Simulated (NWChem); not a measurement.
# the pair C2H3O···BNH6+, step by step

We compute the energy (singlet C2H9BNO+, CAM-B3LYP-D3(0)/def2-SVP), then the energy (singlet C2H3O+, CAM-B3LYP-D3(0)/def2-SVP), then the energy (singlet BNH6, CAM-B3LYP-D3(0)/def2-SVP), then a single-point energy (singlet C2H3O+, CAM-B3LYP-D3(0)/def2-SVP), then a single-point energy (singlet BNH6, CAM-B3LYP-D3(0)/def2-SVP) of C2H9BNO and its partners. 

The calculation is run with NWChem 7.3.0.

## (1) The structure to begin with

C2H9BNO+: 14 atoms, total charge +1, spin state singlet. The two molecules were placed rigidly side by side, at 0.85 times their contact distance; the pair isn't optimised.

Bond lengths: C1–C2 1.418 Å, C2–O3 1.111 Å, B7–N8 1.639 Å, C1–H4 1.098 Å, C1–H5 1.098 Å, C1–H6 1.098 Å, B7–H9 1.212 Å, B7–H10 1.212 Å, B7–H11 1.212 Å, N8–H12 1.015 Å, N8–H13 1.015 Å, N8–H14 1.015 Å. Some angles: C1–C2–O3 180.0°, C2–C1–H4 108.3°, C2–C1–H5 108.3°, C2–C1–H6 108.3°, B7–N8–H12 110.9°, B7–N8–H13 110.9°, B7–N8–H14 110.9°, N8–B7–H9 105.3°, N8–B7–H10 105.3°, N8–B7–H11 105.3°.

## (2) The energy at CAM-B3LYP-D3(0)/def2-SVP (run 1)

File c2h9bno.nw:

```
start c2h9bno
memory 2200 mb
charge 1

geometry units bohr noautosym nocenter noautoz
C  -0.60777372  0.58275374 -0.36392346
C   1.16724603 -1.11988950  0.69923646
O   2.55846241 -2.45290230  1.53203876
H  -0.13931061  0.84485876 -2.36816698
H  -2.50222416 -0.23814329 -0.15775434
H  -0.47643775  2.38328479  0.65860735
B   0.11270327 -7.98284566  3.26331135
N  -0.33973496 -9.00766303  0.37622557
H   1.82118576 -6.46518771  3.10379957
H  -1.88040977 -7.04265022  3.88867842
H   0.66149863 -9.84184484  4.48397994
H  -1.75219186 -10.30397736  0.32354001
H   1.24797513 -9.83318989 -0.31394020
H  -0.81484990 -7.56555633 -0.79549911
end

basis spherical bse
* library def2-SVP
end

dft
xc xcamb88 1.00 lyp 0.81 vwn_5 0.19 hfexch 1.00
cam 0.33 cam_alpha 0.19 cam_beta 0.46
disp vdw 3
grid fine
convergence energy 1e-08
direct
iterations 100
mulliken
print low
end

task dft energy
```

Command:

```sh
$ nwchem c2h9bno.nw > c2h9bno.out
```

Log:

```text
[...]
 d= 0,ls=0.0,diis     1   -235.6516085382 -3.93D+02  1.40D-02  1.58D+00     6.0
[...]
 d= 0,ls=0.0,diis    10   -235.8418815291 -8.44D-09  5.67D-07  2.52D-09    61.3
         Total DFT energy =     -235.841881529116
      One electron energy =     -620.516438584800
           Coulomb energy =      260.602127105332
    Exchange-Corr. energy =      -33.222974846450
 Nuclear repulsion energy =      157.299258258144
    Dispersion correction =       -0.003853461343
[...]
      Total Density - Mulliken Population Analysis
     ---------------------------------------------
    Atom       Charge   Shell Charges
 -----------   ------   -------------------------------------------------------
    1 C    6     6.01   1.98  0.90  0.06  2.19  0.85  0.03
    2 C    6     5.80   1.99  1.02  0.19  1.90  0.62  0.09
    3 O    8     7.75   1.99  1.16  0.54  2.78  1.25  0.03
    4 H    1     0.82   0.69  0.11  0.03
    5 H    1     0.82   0.69  0.11  0.03
    6 H    1     0.81   0.68  0.10  0.03
    7 B    5     5.24   1.99  0.71  0.22  1.68  0.58  0.06
    8 N    7     6.98   1.99  1.00  0.30  2.49  1.17  0.02
    9 H    1     1.12   0.75  0.36  0.01
   10 H    1     1.08   0.74  0.33  0.01
[...]
```

Run time: 62 s. Hardware: 1 thread of Intel Xeon Platinum 8488C (Sapphire Rapids), shared host; peak memory 0.13 GiB.

## (3) C2H3O+: a single-point energy at CAM-B3LYP-D3(0)/def2-SVP (run 2)

File work.nw:

```
start work
memory 2200 mb
charge 1

geometry units angstroms noautosym nocenter noautoz
C    -0.321620    0.308380   -0.192580
C     0.617680   -0.592620    0.370020
O     1.353880   -1.298020    0.810720
H    -0.073720    0.447080   -1.253180
H    -1.324120   -0.126020   -0.083480
H    -0.252120    1.261180    0.348520
end

basis spherical bse
* library def2-SVP
end

dft
xc xcamb88 1.00 lyp 0.81 vwn_5 0.19 hfexch 1.00
cam 0.33 cam_alpha 0.19 cam_beta 0.46
disp vdw 3
grid fine
convergence energy 1e-08
direct
iterations 100
mulliken
print low
end

task dft energy
```

Command:

```sh
$ nwchem work.nw > work.out
```

Log:

```text
[...]
 d= 0,ls=0.0,diis     1   -152.5764736344 -2.17D+02  2.73D-02  1.57D+00     1.0
[...]
 d= 0,ls=0.0,diis    10   -152.7353150168 -8.00D-10  3.40D-07  3.70D-10     7.8
         Total DFT energy =     -152.735315016779
      One electron energy =     -327.603965689886
           Coulomb energy =      130.239256995773
    Exchange-Corr. energy =      -20.078009705819
 Nuclear repulsion energy =       64.708139847081
    Dispersion correction =       -0.000736463927
[...]
      Total Density - Mulliken Population Analysis
     ---------------------------------------------
    Atom       Charge   Shell Charges
 -----------   ------   -------------------------------------------------------
    1 C    6     6.02   1.98  0.91  0.07  2.19  0.85  0.03
    2 C    6     5.78   1.99  1.03  0.18  1.89  0.61  0.09
    3 O    8     7.77   1.99  1.16  0.54  2.79  1.27  0.03
    4 H    1     0.81   0.68  0.10  0.03
    5 H    1     0.81   0.68  0.10  0.03
    6 H    1     0.81   0.68  0.10  0.03
[...]
```

Wall time 8.7 s (1 thread of Intel Xeon Platinum 8488C (Sapphire Rapids), shared host); peak memory 0.12 GiB.

## (4) BNH6: a single-point energy at CAM-B3LYP-D3(0)/def2-SVP (run 3)

File input.nw:

```
start input
title "BH6N CAM-B3LYP"
memory total 2200 mb

geometry noautosym nocenter noautoz
  B     0.059640   -4.224340    1.726870
  N    -0.179780   -4.766650    0.199090
  H     0.963730   -3.421230    1.642460
  H    -0.995070   -3.726810    2.057800
  H     0.350050   -5.208080    2.372820
  H    -0.927220   -5.452630    0.171210
  H     0.660400   -5.203500   -0.166130
  H    -0.431200   -4.003520   -0.420960
end

basis spherical bse
  B library def2-SVP
  N library def2-SVP
  H library def2-SVP
end

dft
  xc xcamb88 1.00 lyp 0.81 vwn_5 0.19 hfexch 1.00
  cam 0.33 cam_alpha 0.19 cam_beta 0.46
  disp vdw 3
  grid fine
  convergence energy 1e-08
  direct
  iterations 100
  mulliken
  noprint "final vectors analysis"
end

task dft
```

Command:

```sh
$ nwchem input.nw > input.out
```

Log:

```text
[...]
          Wavefunction type:  closed shell.
          No. of atoms     :     8
          No. of electrons :    18
[...]
          Charge           :     0
          Spin multiplicity:     1
[...]
          AO basis - number of functions:    58
[...]
              XC Information
              --------------
                     Hartree-Fock (Exact) Exchange  1.000
                   CAM-Becke88 Exchange Functional  1.000
                      VWN V Correlation Functional  0.190 local
              Lee-Yang-Parr Correlation Functional  0.810
[...]
 d= 0,ls=0.0,diis     1    -83.0665489174 -1.24D+02  7.90D-03  2.14D-01     1.3
[...]
 d= 0,ls=0.0,diis     8    -83.0985521384 -4.59D-10  4.34D-07  4.65D-10     8.9
         Total DFT energy =      -83.098552138423
      One electron energy =     -190.997287124932
           Coulomb energy =       80.286834232723
    Exchange-Corr. energy =      -13.141224818170
 Nuclear repulsion energy =       40.754556662420
    Dispersion correction =       -0.001431090464
[...]
      Total Density - Mulliken Population Analysis
     ---------------------------------------------
    Atom       Charge   Shell Charges
 -----------   ------   -------------------------------------------------------
    1 B    5     5.19   1.99  0.71  0.21  1.67  0.56  0.06
    2 N    7     6.98   1.99  1.00  0.31  2.49  1.17  0.02
    3 H    1     1.09   0.74  0.34  0.01
    4 H    1     1.09   0.74  0.34  0.01
    5 H    1     1.09   0.74  0.34  0.01
    6 H    1     0.85   0.70  0.10  0.05
    7 H    1     0.85   0.70  0.10  0.05
    8 H    1     0.85   0.70  0.10  0.05
[...]
```

Wall time 9.6 s (1 thread of Intel Xeon Platinum 8488C (Sapphire Rapids), shared host); peak memory 0.12 GiB.

## (5) C2H3O+ among ghost functions: the energy at CAM-B3LYP-D3(0)/def2-SVP (with ghost functions) (run 4)

File c2h3o.nw:

```
START c2h3o
TITLE "C2H3O"
memory total 2200 mb
charge 1

GEOMETRY units bohr noautosym nocenter noautoz
C     -0.60777372     0.58275374    -0.36392346
C      1.16724603    -1.11988950     0.69923646
O      2.55846241    -2.45290230     1.53203876
H     -0.13931061     0.84485876    -2.36816698
H     -2.50222416    -0.23814329    -0.15775434
H     -0.47643775     2.38328479     0.65860735
bqB      0.112703    -7.982846     3.263311
bqN     -0.339735    -9.007663     0.376226
bqH      1.821186    -6.465188     3.103800
bqH     -1.880410    -7.042650     3.888678
bqH      0.661499    -9.841845     4.483980
bqH     -1.752192   -10.303977     0.323540
bqH      1.247975    -9.833190    -0.313940
bqH     -0.814850    -7.565556    -0.795499
END

BASIS "ao basis" spherical bse
C library def2-SVP
O library def2-SVP
H library def2-SVP
bqB library B def2-SVP
bqN library N def2-SVP
bqH library H def2-SVP
END

DFT
xc xcamb88 1.00 lyp 0.81 vwn_5 0.19 hfexch 1.00
cam 0.33 cam_alpha 0.19 cam_beta 0.46
disp vdw 3
grid fine
convergence energy 1e-08
direct
iterations 100
mulliken
print low
END

TASK dft energy
```

Command:

```sh
$ nwchem c2h3o.nw > c2h3o.out
```

Log:

```text
[...]
 d= 0,ls=0.0,diis     1   -152.5769177167 -2.17D+02  1.32D-02  1.57D+00     4.2
[...]
 d= 0,ls=0.0,diis    10   -152.7358167944 -8.05D-10  1.70D-07  3.71D-10    50.9
         Total DFT energy =     -152.735816794364
      One electron energy =     -327.596104099086
           Coulomb energy =      130.229678860730
    Exchange-Corr. energy =      -20.076790292857
 Nuclear repulsion energy =       64.708135200853
    Dispersion correction =       -0.000736464003
[...]
      Total Density - Mulliken Population Analysis
     ---------------------------------------------
    Atom       Charge   Shell Charges
 -----------   ------   -------------------------------------------------------
    1 C    6     6.01   1.98  0.91  0.06  2.19  0.84  0.03
    2 C    6     5.78   1.99  1.03  0.18  1.89  0.61  0.09
    3 O    8     7.77   1.99  1.16  0.55  2.79  1.26  0.03
    4 H    1     0.81   0.68  0.10  0.03
    5 H    1     0.81   0.68  0.10  0.03
    6 H    1     0.81   0.68  0.10  0.03
    7 X    0     0.00   0.00 -0.00  0.00 -0.00  0.00  0.00
    8 X    0    -0.00  -0.00  0.00 -0.00 -0.00  0.00 -0.00
    9 X    0     0.00   0.00  0.00 -0.00
   10 X    0    -0.00  -0.00 -0.00 -0.00
[...]
```

It took 52 s on 1 thread of Intel Xeon Platinum 8488C (Sapphire Rapids), shared host; peak memory 0.13 GiB.

## (6) BNH6 among ghost functions: a single-point energy at CAM-B3LYP-D3(0)/def2-SVP (with ghost functions) (run 5)

File job.nw:

```
start job
memory stack 880 mb heap 220 mb global 1100 mb

geometry noautosym nocenter noautoz
   B     0.059640   -4.224340    1.726870
   N    -0.179780   -4.766650    0.199090
   H     0.963730   -3.421230    1.642460
   H    -0.995070   -3.726810    2.057800
   H     0.350050   -5.208080    2.372820
   H    -0.927220   -5.452630    0.171210
   H     0.660400   -5.203500   -0.166130
   H    -0.431200   -4.003520   -0.420960
   bqC     -0.321620     0.308380    -0.192580
   bqC      0.617680    -0.592620     0.370020
   bqO      1.353880    -1.298020     0.810720
   bqH     -0.073720     0.447080    -1.253180
   bqH     -1.324120    -0.126020    -0.083480
   bqH     -0.252120     1.261180     0.348520
end

basis "ao basis" spherical bse
   B library def2-SVP
   N library def2-SVP
   H library def2-SVP
   bqC library C def2-SVP
   bqO library O def2-SVP
   bqH library H def2-SVP
end

dft
   xc xcamb88 1.00 lyp 0.81 vwn_5 0.19 hfexch 1.00
   cam 0.33 cam_alpha 0.19 cam_beta 0.46
   disp vdw 3
   grid fine
   convergence energy 1e-08
   direct
   maxiter 100
   mulliken
   noprint "final vectors analysis"
end

task dft energy
```

Command:

```sh
$ nwchem job.nw > job.out
```

Log:

```text
[...]
          Wavefunction type:  closed shell.
          No. of atoms     :    14
          No. of electrons :    18
[...]
          Charge           :     0
          Spin multiplicity:     1
[...]
          AO basis - number of functions:   115
[...]
              XC Information
              --------------
                     Hartree-Fock (Exact) Exchange  1.000
                   CAM-Becke88 Exchange Functional  1.000
                      VWN V Correlation Functional  0.190 local
              Lee-Yang-Parr Correlation Functional  0.810
[...]
 d= 0,ls=0.0,diis     1    -83.0666720522 -1.24D+02  4.07D-03  2.14D-01     4.8
[...]
 d= 0,ls=0.0,diis     8    -83.0987650491 -4.71D-10  2.21D-07  4.75D-10    43.7
         Total DFT energy =      -83.098765049142
      One electron energy =     -190.992180925885
           Coulomb energy =       80.280753286604
    Exchange-Corr. energy =      -13.140462981816
 Nuclear repulsion energy =       40.754556662420
    Dispersion correction =       -0.001431090464
[...]
      Total Density - Mulliken Population Analysis
     ---------------------------------------------
    Atom       Charge   Shell Charges
 -----------   ------   -------------------------------------------------------
    1 B    5     5.20   1.99  0.71  0.21  1.67  0.56  0.06
    2 N    7     6.98   1.99  1.01  0.31  2.49  1.17  0.02
    3 H    1     1.07   0.74  0.32  0.01
    4 H    1     1.09   0.74  0.35  0.01
    5 H    1     1.09   0.74  0.34  0.01
    6 H    1     0.85   0.70  0.10  0.05
    7 H    1     0.85   0.70  0.10  0.05
    8 H    1     0.85   0.70  0.10  0.05
    9 X    0     0.00   0.00  0.00  0.00  0.00  0.00 -0.00
   10 X    0     0.01  -0.00  0.00 -0.00  0.00  0.01 -0.00
[...]
```

Wall time 44 s (1 thread of Intel Xeon Platinum 8488C (Sapphire Rapids), shared host); peak memory 0.13 GiB.

## (7) Summary of results

```
                                                                                                                  quantity          value
                                                                             run 1, CAM-B3LYP-D3(0)/def2-SVP: total energy  -235.84188 Eh
                                                                        run 1, CAM-B3LYP-D3(0)/def2-SVP: dispersion energy  -10.12 kJ/mol
                                                                                                      C2H3O+: total energy  -152.73532 Eh
                                                                                                 C2H3O+: dispersion energy   -1.93 kJ/mol
                                                                                                        BNH6: total energy   -83.09855 Eh
                                                                                                       BNH6: dipole moment         5.68 D
                                                                                                   BNH6: dispersion energy   -3.76 kJ/mol
                                                                                C2H3O+ among ghost functions: total energy  -152.73582 Eh
                                                                           C2H3O+ among ghost functions: dispersion energy   -1.93 kJ/mol
                                                                                  BNH6 among ghost functions: total energy   -83.09877 Eh
                                                                                 BNH6 among ghost functions: dipole moment         5.68 D
                                                                             BNH6 among ghost functions: dispersion energy   -3.76 kJ/mol
              interaction energy of the rigid parts C2H3O+ and BNH6 (parts in their own basis; closest atoms 2.31 Å apart)      -0.218 eV
interaction energy of the rigid parts C2H3O+ and BNH6 (parts in the whole basis, counterpoise; closest atoms 2.31 Å apart)      -0.199 eV
```

The interaction energy of the rigid parts C2H3O+ and BNH6 (parts in their own basis; closest atoms 2.31 Å apart) is −0.22 eV (−21.0 kJ/mol): the parts attract. Without counterpoise this holds the superposition error of the basis. The interaction energy of the rigid parts C2H3O+ and BNH6 (parts in the whole basis, counterpoise; closest atoms 2.31 Å apart) is −0.20 eV (−19.2 kJ/mol): the parts attract. The basis-set superposition error is 1.9 kJ/mol. Mulliken charges (run 1, CAM-B3LYP-D3(0)/def2-SVP) run from -0.24 on B7 to +0.25 on O3.
